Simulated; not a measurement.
# Zr: a slab and its surfaces, (10-10), 4 layers

What do the surfaces of Zr (10-10), 4 layers cost, and how tightly do they hold an electron? The runs shown use PAW. Its runs: bulk cell relaxed (PAW); bulk in the slab's orientation (PAW); the reference run (PAW); atoms relaxed (PAW); no images along the normal (PAW); core holes in 3d of Zr (PAW); Nb in place of Zr in the outer layer (PAW); Nb in place of Zr in the middle layer (PAW).

Program: an electronic-structure code. Level of theory: DFT, r2SCAN, PAW with the program's default frozen-core files, scalar-relativistic. These are calculated values, not measurements.

## Step 1: The system as given

Symmetry: P6_3/mmc, No. 194, hexagonal system. Conventional cell: a = 3.223 Å, b = 3.223 Å, c = 5.221 Å, α = 90.00°, β = 90.00°, γ = 120.00°. Around Zr (site symmetry -6m2) lie 12 Zr at 3.21 to 3.22 Å.

Coordinates:

```cif
data_structure
_symmetry_space_group_name_H-M 'P6_3/mmc'
_symmetry_Int_Tables_number 194
_cell_length_a 3.2230
_cell_length_b 3.2230
_cell_length_c 5.2213
_cell_angle_alpha 90.000
_cell_angle_beta 90.000
_cell_angle_gamma 120.000
_cell_volume 46.97
loop_
_atom_site_label
_atom_site_type_symbol
_atom_site_symmetry_multiplicity
_atom_site_Wyckoff_symbol
_atom_site_fract_x
_atom_site_fract_y
_atom_site_fract_z
_atom_site_occupancy
Zr1 Zr 2 c 0.33333 0.66667 0.25000 1
```

The file gives the conventional cell by its symmetry; the runs use the cell typed in the input.

Atoms are numbered in the order of the input: Zr1, Zr2.

## Step 2: Bulk cell relaxed, PAW

input.yaml

```yaml
crystal:
  lattice:
    - [3.2230308958, 0.0, 0.0]
    - [-1.6115154479, 2.791226633, 0.0]
    - [0.0, 0.0, 5.2213100512]
  atoms:
    - { symbol: Zr, position: [0.3333333333, 0.6666666667, 0.25] }
    - { symbol: Zr, position: [0.6666666667, 0.3333333333, 0.75] }
kpoints:
  mp_grid: { grid: [16, 16, 9] }
scf:
  occupations: { method: fermi_dirac, width: 0.08 }
hamiltonian:
  xc: r2scan
  pseudopotentials: { kind: paw }
output:
  forces: true
  stress: true
relax:
  f_tol: 0.005
  max_steps: 40
  cell: {}
```

On the command line:

```
> dft run input.yaml --threads 1 --pin off --max-ram 3584MiB --backend cpu --events-out ev --progress --plain --runs-dir out
```

After this run come: Bulk in the slab's orientation, PAW; Slab as cut, PAW; Atoms relaxed, PAW; No images along the normal, PAW; Core holes in 3d of Zr, PAW; Nb in place of Zr in the outer layer, PAW; Nb in place of Zr in the middle layer, PAW.

Q: Predict the outcome of this session. Wanted: surface energy; work function; outer layer spacing; surface core-level shift by Z+1; core-level shifts among the layers.

As calculated:

```
                                      quantity                    value
                 surface energy (PAW, relaxed)                1.81 J/m²
                  work function (PAW, relaxed)                  3.94 eV
                     outer layer spacing (PAW)            0.94 → 0.72 Å
         surface core-level shift by Z+1 (PAW)                 +0.32 eV
core-level shifts among the layers (PAW holes)  Zr1 +0.00, Zr2 -0.25 eV
```

In words: By PAW the surface costs 1.86 J/m² as cut and 1.81 J/m² relaxed. The outermost spacing changes by -23.5 % (PAW). Putting the next element in the outer rather than the middle layer costs +0.32 eV (PAW); in the Z+1 picture that is the binding energy at the surface less that inside. Thickness wasn't converged, and no reconstruction was sought.

Run times: 8 timed runs behind this (inputs of 2 to 4 atoms) needed 20 s to 2.7 min of wall time each (median 49 s), on one thread of Intel Xeon Platinum 8488C (Sapphire Rapids). The hosts were shared with other jobs. The program was a development build.
